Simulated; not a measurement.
# NaSr: properties of a relaxed candidate, part 3 of 4

Aim: for this structure of NaSr, compute bands, density of states and charges, tighten the relaxation, test it by its phonons and see how the gap depends on the functional.

DFT PBE, scalar-relativistic, plane waves, PAW. The steps go on from the part before.

## 5. Zone-centre modes

input.yaml reads:

```yaml
crystal:
  lattice:
    - [2.0835689323, 1.2029490839, 6.4861920673]
    - [-2.0835689323, 1.2029490839, 6.4861920673]
    - [0.0, -2.4058981679, 6.4861920673]
  atoms:
    - { symbol: Na, position: [0.0, 0.0, 0.0] }
    - { symbol: Sr, position: [0.5, 0.5, 0.5] }
basis:
  ecutwfc: 420
kpoints:
  mp_grid: { grid: [18, 18, 18] }
hamiltonian:
  xc: pbe
scf:
  occupations: { method: fermi_dirac, width: 0.15 }
output:
  eigenvalues: true
phonons:
  method: dfpt
  eigenvectors: true
```

Started as:

```sh
> dft run input.yaml --threads 1 --pin off --max-ram 2560MiB --backend cpu --events-out ev --progress --plain --runs-dir out
```

Standard output:

```text
Warning: RAYON_NUM_THREADS=1 ignored (pool sized by the plan → 1); use --threads N
Engine: dft, aarch64-unknown-linux-gnu
Pseudopotentials: kind: paw
Pseudopotential: Na, paw, valence charge 9, recommended cutoff 420 eV (normal), Na.paw
Pseudopotential: Sr, paw, valence charge 10, recommended cutoff 420 eV (normal), Sr.paw
Functional definition: PBE
  parameter kappa = 0.804
  parameter beta = 0.06672455060314922
  exchange = pbe_x(kappa = kappa, mu = beta*pi^2/3)
  correlation = pbe_c(beta = beta)
Crystal: 2 atoms, lattice volume = 97.543 Å³
Basis set: ecut = 420 eV, 1899 PW (Γ), exchange–correlation on 96×96×96 points (8 copies of the dense FFT grid, shifted against one another)
Bands: 14, of which v1, the nominal top of the filled ones, is band 10 counted from 1 (9 counted from 0)
Symmetry: 12 space group operations
k-points: 1550 of 5832 (irreducible under 2 space group operations, time reversal used)
Non-local potential: Na, projectors of the file, l = 0: 3, l = 1: 2, l = 2: 1
Non-local potential: Sr, projectors of the file, l = 0: 3, l = 1: 2, l = 2: 2
PAW form: soft (Blöchl's): semilocal exchange-correlation on the pseudo side does not see the compensation charge
PAW one-centre angular grid: Na, 110 points (default); XC on 64 Gauss nodes
PAW one-centre angular grid: Sr, 110 points (default); XC on 64 Gauss nodes
Initial density: superposition of atomic densities (neutral atoms: chi_scale 0, normalization atom), corrected by the library's trained network
Initial wavefunctions: pseudopotential atomic-orbital guess
Functional: x = pbe(κ = 0.804, μ = 0.2195149727645171), c = pbe(β = 0.06672455060314922)
SCF iter   1: F=—  HF=-5030.562135 eV  |F-HF|=—  |Δ(HF+E_count)|=         —  Δρ=9.63e-4  dr2=1.45e-3  ethr=1.77e-3  ⟨swp⟩=7.9  Hψ=150689  notcnv=0
preconditioner: auto → Kerker (q_TF=auto, 2.077 Å⁻¹)  [metal: Δε(μ)=0.002 eV  Ē_g=2.986 eV  σ=0.150 eV  W_gap=0.00  n_scr=16 (ndim 8)  ℏωp=6.5 eV  f_vac=0.000  D(μ)=1.87/eV (n_scr^D=14)]
SCF iter   2: F=—  HF=-5030.562890 eV  |F-HF|=—  |Δ(HF+E_count)|=   7.55e-4  Δρ=6.78e-4  dr2=8.99e-4  ethr=7.62e-6  ⟨swp⟩=2.6  Hψ=49294  notcnv=0
SCF iter   3: F=—  HF=-5030.563085 eV  |F-HF|=—  |Δ(HF+E_count)|=   1.95e-4  Δρ=3.25e-4  dr2=1.27e-4  ethr=4.73e-6  ⟨swp⟩=2.2  Hψ=29947  notcnv=0
SCF iter   4: F=—  HF=-5030.563083 eV  |F-HF|=—  |Δ(HF+E_count)|=   2.17e-6  Δρ=1.22e-4  dr2=2.97e-5  ethr=6.71e-7  ⟨swp⟩=2.4  Hψ=37058  notcnv=0
SCF iter   5: F=—  HF=-5030.563082 eV  |F-HF|=—  |Δ(HF+E_count)|=   4.95e-7  Δρ=6.18e-5  dr2=9.76e-6  ethr=1.56e-7  ⟨swp⟩=1.2  Hψ=21949  notcnv=0
SCF iter   6: F=—  HF=-5030.563079 eV  |F-HF|=—  |Δ(HF+E_count)|=   2.83e-6  Δρ=1.62e-5  dr2=1.03e-6  ethr=5.14e-8  ⟨swp⟩=2.1  Hψ=25750  notcnv=0
SCF iter   7: F=—  HF=-5030.563098 eV  |F-HF|=—  |Δ(HF+E_count)|=   1.87e-5  Δρ=5.33e-6  dr2=7.48e-8  ethr=5.40e-9  ⟨swp⟩=2.0  Hψ=24311  notcnv=0
SCF iter   8: F=—  HF=-5030.563098 eV  |F-HF|=—  |Δ(HF+E_count)|=   1.78e-8  Δρ=1.03e-6  dr2=3.72e-9  ethr=3.94e-10  ⟨swp⟩=2.2  Hψ=26846  notcnv=0
SCF iter   9: F=—  HF=-5030.563098 eV  |F-HF|=—  |Δ(HF+E_count)|=  4.97e-10  Δρ=3.12e-7  dr2=2.20e-10  ethr=1.96e-11  ⟨swp⟩=2.0  Hψ=26043  notcnv=0
SCF iter  10: F=-5030.563098 eV  HF=-5030.563098 eV  |F-HF|=1.82e-12  |Δ(HF+E_count)|=  3.91e-11  Δρ=6.50e-8  dr2=5.63e-12  ethr=1.00e-12  ⟨swp⟩=4.8  Hψ=116474  notcnv=0
SCF 1 converged in 10 iterations: F = -5030.563098 eV  dr2 = 5.63e-12
DFPT response loops at Γ: preconditioner auto → Kerker (q_TF=auto, 2.077 Å⁻¹) (partly filled bands, converged f_vac=0.000); β = 1.00, the filter's whole step (`scf.mixing.beta` (0.50) is not read by the response loops under this deck's `scf.mixing.preconditioner`; to damp them name `kerker` or `kerker_dos`, under which they read `scf.mixing.beta`, and type it under 1.00, their step now; both keys bind the ground state too); Broyden in place of MSR1
the run's response loops start from zero, take more passes and end by a threshold: the memory limit or budget leaves too little room for the subspace of the ground state's own states beside the solves, or none could be made (phonons.method)
```

Wall time 18 min (1 thread of Arm Neoverse V2, shared host).

It was stopped at the time limit.

## 6. Level of theory: r2SCAN

input.yaml reads:

```yaml
crystal:
  lattice:
    - [2.076974796, 1.1991419576, 6.504460218]
    - [-2.076974796, 1.1991419576, 6.504460218]
    - [0.0, -2.3982839152, 6.504460218]
  atoms:
    - { symbol: Na, position: [0.0, 0.0, 0.0] }
    - { symbol: Sr, position: [0.5, 0.5, 0.5] }
basis:
  ecutwfc: 500
kpoints:
  mp_grid: { grid: [18, 18, 18] }
  band_path:
    path:
      - [[0.0, 0.0, 0.0], [0.5, 0.5, 0.5], [0.81067503, 0.18932497, 0.5]]
      - [[0.5, -0.18932497, 0.18932497], [0.5, 0.0, 0.0], [0.0, 0.0, 0.0], [0.34466249, -0.34466249, 0.0]]
      - [[0.65533751, 0.0, 0.34466249], [0.5, 0.0, 0.5], [0.0, 0.0, 0.0]]
    npoints: 14
hamiltonian:
  xc: r2scan
scf:
  occupations: { method: gaussian, width: 0.1 }
  n_extra_bands: 6
output:
  forces: true
  stress: true
  eigenvalues: true
  populations: true
  dos: { projected: true, de: 0.02, nscf_kmesh: { grid: [22, 22, 22] } }
  bader: true
  write_density: true
  write_potential: true
  elf: true
  volumetric_format: npy
```

Started as:

```sh
> dft run input.yaml --threads 1 --pin off --max-ram 2560MiB --backend cpu --events-out ev --progress --plain --runs-dir out
```

Standard output:

```text
Warning: RAYON_NUM_THREADS=1 ignored (pool sized by the plan → 1); use --threads N
basis.fft_grid_basis auto: the FFT boxes are laid along the combinations [[1, -1, 0], [0, 1, 0], [0, -1, 1]] of the cell's own vectors, 4.154, 6.933 and 4.154 Å long. The dense box has 32×54×32 points. Along the cell's own vectors, as sized, it would have 54×54×54, 2.85 times as many. Of the 12 symmetry operations that the crystal satisfies within crystal.symmetry.tolerance (time reversal apart; of a slab, those that keep its plane) the dense box along the cell's own vectors carries 12, and the one as laid loses 8 of those. basis.fft_grid_basis: typed keeps the cell's own vectors: state it where this run's energies or levels are differenced outside the engine with another run's, or held beside a run that keeps those vectors. Those combinations have planes normal to reciprocal vector 3, as the cell's own vectors have. Each planar average written beside output.write_density, output.write_potential has a row for each plane of the box: 32. The volumetric files lie along those combinations, not along the cell's own vectors: a cube or XSF file states them, and fields.json those of NumPy files.
scf.n_extra_bands = 6 over 10 filled bands (N_el = 19.0): the run solves 16 bands
[... 2 set-up lines as earlier in the session ...]
Pseudopotential: Na, paw, valence charge 9, recommended cutoff 500 eV (meta_gga), Na.paw
Pseudopotential: Sr, paw, valence charge 10, recommended cutoff 500 eV (meta_gga), Sr.paw
Functional definition: r2SCAN
  parameter k0 = 0.174
  parameter k1 = 0.065
  parameter a1 = 4.9479
  exchange = r2scan_x(k0 = k0, k1 = k1, a1 = a1)
  correlation = r2scan_c
Crystal: 2 atoms, lattice volume = 97.200 Å³
Basis set: ecut = 500 eV, 2471 PW (Γ), FFT grids on a1−a2, a2, −a2+a3, exchange–correlation on 128×216×128 points (64 copies of the dense FFT grid, shifted against one another)
Bands: 16, of which v1, the nominal top of the filled ones, is band 10 counted from 1 (9 counted from 0)
[... 2 set-up lines as earlier in the session ...]
k-points: 580 of 5832
[... 3 set-up lines as earlier in the session ...]
PAW frozen core: Na, regenerated for the run's functional (the file was generated under x = pbe(κ = 0.804, μ = 0.2195149727645171), c = pbe(β = 0.06672455060314922))
PAW frozen core: Sr, regenerated for the run's functional (the file was generated under x = pbe(κ = 0.804, μ = 0.2195149727645171), c = pbe(β = 0.06672455060314922))
PAW one-centre angular grid: Na, 302 points (default); XC on 339 of its mesh's 2595 points in the sphere
PAW one-centre angular grid: Sr, 302 points (default); XC on 160 Gauss nodes
[... 2 set-up lines as earlier in the session ...]
Functional: x = r2scan, c = r2scan; τ floored in thin density (d = 2e-4 eV/Å³)
SCF iter   1: F=—  HF=-5043.543678 eV  |F-HF|=—  |Δ(HF+E_count)|=         —  Δρ=4.95e-3  dr2=2.11e-2  dr2_τ=1.87e-3  ethr=1.77e-3  ⟨swp⟩=7.3  Hψ=65746  notcnv=0
preconditioner: auto → Kerker (q_TF=auto, 2.078 Å⁻¹)  [metal: Δε(μ)=0.006 eV  Ē_g=4.191 eV  σ=0.100 eV  W_gap=0.03  n_scr=16 (ndim 8)  ℏωp=6.5 eV  f_vac=0.000  D(μ)=1.64/eV (n_scr^D=2)]
SCF iter   2: F=—  HF=-5043.560676 eV  |F-HF|=—  |Δ(HF+E_count)|=   1.70e-2  Δρ=2.01e-3  dr2=5.82e-3  dr2_τ=4.17e-4  ethr=1.11e-4  ⟨swp⟩=2.0  Hψ=22461  notcnv=0  defer=739
SCF iter   3: F=—  HF=-5043.561350 eV  |F-HF|=—  |Δ(HF+E_count)|=   6.73e-4  Δρ=7.61e-4  dr2=1.86e-3  dr2_τ=3.84e-5  ethr=3.06e-5  ⟨swp⟩=2.1  Hψ=14033  notcnv=0  defer=739
SCF iter   4: F=—  HF=-5043.561379 eV  |F-HF|=—  |Δ(HF+E_count)|=   2.97e-5  Δρ=2.07e-4  dr2=5.41e-5  dr2_τ=1.64e-5  ethr=9.76e-6  ⟨swp⟩=2.1  Hψ=9744  notcnv=0  defer=739
SCF iter   5: F=—  HF=-5043.561412 eV  |F-HF|=—  |Δ(HF+E_count)|=   3.31e-5  Δρ=8.19e-5  dr2=1.15e-5  dr2_τ=3.17e-7  ethr=2.85e-7  ⟨swp⟩=2.2  Hψ=11384  notcnv=0  defer=739
SCF iter   6: F=—  HF=-5043.561418 eV  |F-HF|=—  |Δ(HF+E_count)|=   5.65e-6  Δρ=2.30e-5  dr2=1.42e-6  dr2_τ=3.58e-8  ethr=6.06e-8  ⟨swp⟩=2.1  Hψ=11020  notcnv=0  defer=739
SCF iter   7: F=—  HF=-5043.561418 eV  |F-HF|=—  |Δ(HF+E_count)|=   2.28e-7  Δρ=5.49e-6  dr2=1.38e-7  dr2_τ=2.62e-9  ethr=7.46e-9  ⟨swp⟩=2.0  Hψ=11147  notcnv=0  defer=739
SCF iter   8: F=-5043.561418 eV  HF=-5043.561418 eV  |F-HF|=7.94e-9  |Δ(HF+E_count)|=   2.37e-8  Δρ=1.93e-6  dr2=1.49e-8  dr2_τ=6.57e-10  ethr=5.26e-10  ⟨swp⟩=14.8  Hψ=62670  notcnv=0
SCF 1 converged in 8 iterations: F = -5043.561418 eV  dr2 = 1.49e-8
NSCF: frozen V_eff on 101 k-points
NSCF: frozen V_eff on 1024 k-points
SCF converged after 8 iterations
Free energy (F): -5043.561418 eV
Harris-Foulkes:  -5043.561418 eV  (|F-HF|=7.94e-9)
Internal energy: -5043.553060 eV  (E = F + TS)
E sigma→0 (E₀):  -5043.557239 eV
Entropy (-TS):   -0.008359 eV (-4.179 meV/atom)
Fermi energy:    3.434128 eV
--- Per-component energies (eV) ---
  E_band       = -397.042794
  E_kinetic    = 361.866367
  E_local      = -2258.685736  (includes V_loc(G=0)·N_el)
  E_nonlocal   = 318.105681
  E_hartree    = 744.946511
  E_xc         = -196.633111
  E_vxc        = -227.780316  (∫ρ·V_xc dr)
  E_paw        = -2983.490367  (= ΣΔE_a)
  E_vpaw       = -94.664965  (= ΣTr[D̂ρ^β])
  E_aug_tail   = -0.000001  (compensation charges beyond the density's cutoff)
  E_vtau       = 14.223354  (kinetic-family band-sum trace: ∫τ·v_τ [+ j·A + Jᵃ·Aᵃ] dr)
  E_ewald      = -1029.490099
  E_core_change = -0.172304  (= ΣΔE_core)
  E_smearing   = -0.008359  (= −TS)
  E_closure    = -0.000000  (closes the sum)
  Σ components = -5043.561418   (vs F -5043.561418, Δ=0.00e0)
--- Forces (eV/Å), atoms counted from 1 ---
  atom   1  Na     0.00000000    -0.00000000     0.00000000
  atom   2  Sr     0.00000000     0.00000000     0.00000000
  max |Σ_I F_I| component: 1.04e-28 eV/Å
--- Stress (GPa, compression-positive) ---
        0.331226      -0.000000      -0.000000
       -0.000000       0.331226       0.000000
        0.000000       0.000000       0.194693
  P = ⅓ Tr σ = 0.2857 GPa (2.857 kbar)
--- Band table (eV; the first three rows and the last of 580) ---
  k-point 0: bands = ["-51.9042", "-34.7115", "-22.3191", "-22.3083", "-22.3083", "-16.0943", "-15.9577", "-15.9577", "-0.2161", "3.1146", "3.7831", "6.1859", "6.1859", "7.7223", "7.7223", "8.5740"]
  k-point 1: bands = ["-51.9042", "-34.7110", "-22.3191", "-22.3086", "-22.3084", "-16.0934", "-15.9641", "-15.9592", "-0.1675", "3.1440", "3.8052", "6.0889", "6.2332", "7.6906", "7.6947", "8.5807"]
  k-point 2: bands = ["-51.9042", "-34.7097", "-22.3189", "-22.3094", "-22.3086", "-16.0909", "-15.9826", "-15.9634", "-0.0231", "3.2248", "3.8768", "5.8351", "6.3744", "7.6022", "7.6055", "8.6015"]
  k-point 579: bands = ["-51.9042", "-34.7115", "-22.3190", "-22.3083", "-22.3083", "-16.0956", "-15.9577", "-15.9577", "0.4995", "1.2380", "5.1667", "6.1818", "6.1818", "7.7969", "7.7969", "8.6201"]
--- Löwdin populations: 2 sites ---
  site symbol       q [e]
     0     Na      9.2074
     1     Sr      9.3855
  spilling = 0.021427 (of n_electrons = 19.000000)
--- Bader charges: 2 sites ---
  site symbol  charge [e]  shift [e]
     0     Na      0.5197     0.0000
     1     Sr     -0.5197     0.0000
  estimated error of the sums over rays = 2.4e-4 e
```

Run time: 3.7 min. Hardware: 1 thread of Arm Neoverse V2, shared host; peak memory 1.7 GiB.

Per atom:

```
atom  Löwdin electrons  Bader charge (e)  Bader volume (Å³)
 Na1              9.21             +0.52               21.0
 Sr2              9.39             -0.52               76.2
```

The Löwdin counts miss 0.41 of the 19 electrons, which the atomic orbitals do not span, so they are no charges.

From bands.tsv, the levels nearest the Fermi level at the path's corners, in eV from the Fermi level:

```
point  band 9  band 10  band 11  band 12  band 13  band 14
    Γ   -3.65    -0.32     0.35     2.75     2.75     4.29
    T   -2.94    -2.20     1.73     2.75     2.75     4.36
   H2    0.28     0.34     0.51     1.04     1.91     2.71
   H0    0.28     0.34     0.51     1.04     1.91     2.71
    L   -0.76    -0.07     0.33     1.61     2.68     3.44
    Γ   -3.65    -0.32     0.35     2.75     2.75     4.29
   S0    0.25     0.33     0.64     1.19     1.63     2.83
   S2    0.25     0.33     0.64     1.19     1.63     2.83
    F   -0.57     0.12     0.14     1.35     2.10     3.65
    Γ   -3.65    -0.32     0.35     2.75     2.75     4.29
```

States per cell in windows of 1 eV, from dos.tsv and pdos.tsv (zero at the Fermi level):

```csv
from,to,total,Na 3s,Sr 5s
-3,-2,0.53,0.18,0.34
-2,-1,0.92,0.42,0.43
-1,0,1.37,0.53,0.50
0,1,2.41,0.32,0.13
1,2,2.32,0.02,0.09
2,3,2.11,0.08,0.06
3,4,2.45,0.04,0.02
```

The solved bands begin to run out at 4.8 eV, so nothing above is shown.

A further 16 or so states lie below the table's range.

Axes a, b and c in the maps are those of this run's conventional cell (a, b, c = 4.154, 4.154, 19.513 Å).

Density in a lattice plane of the grid's cell (edges 4.15 and 19.51 Å, at 0.000 of the third edge), which holds Na and Sr.

Ten even steps from '0' (0.03 e/Å³) to '9' (20.73 e/Å³):
```
000000
000000
000000
000000
000000
000000
000000
000000
000000
000000
000000
000000
000000
000000
000000
000000
000000
000000
000000
900000
```
Columns run along the first of these edges and rows up along the second, over one cell in 6 and 20 even steps from the bottom left corner. Atoms in the plane (fractional): Na at (0.00, 0.00), Sr at (0.00, 0.50).

ELF in the same plane.

Ten even steps from '0' (0.01) to '9' (0.85):
```
004540
762026
730203
630103
654345
551015
540004
135553
940504
091419
940504
135553
540004
551015
654345
630103
730203
762026
004540
150505
```
Columns run along the first of these edges and rows up along the second, over one cell in 6 and 20 even steps from the bottom left corner. Atoms in the plane (fractional): Na at (0.00, 0.00), Sr at (0.00, 0.50).

Both are smooth fields of the valence electrons: close to the nuclei they are not physical.

Maxima of ELF outside the ion cores: 0.69 between the atoms, 2.2 Å from Na.

(Part 3 of 4 ends here.)
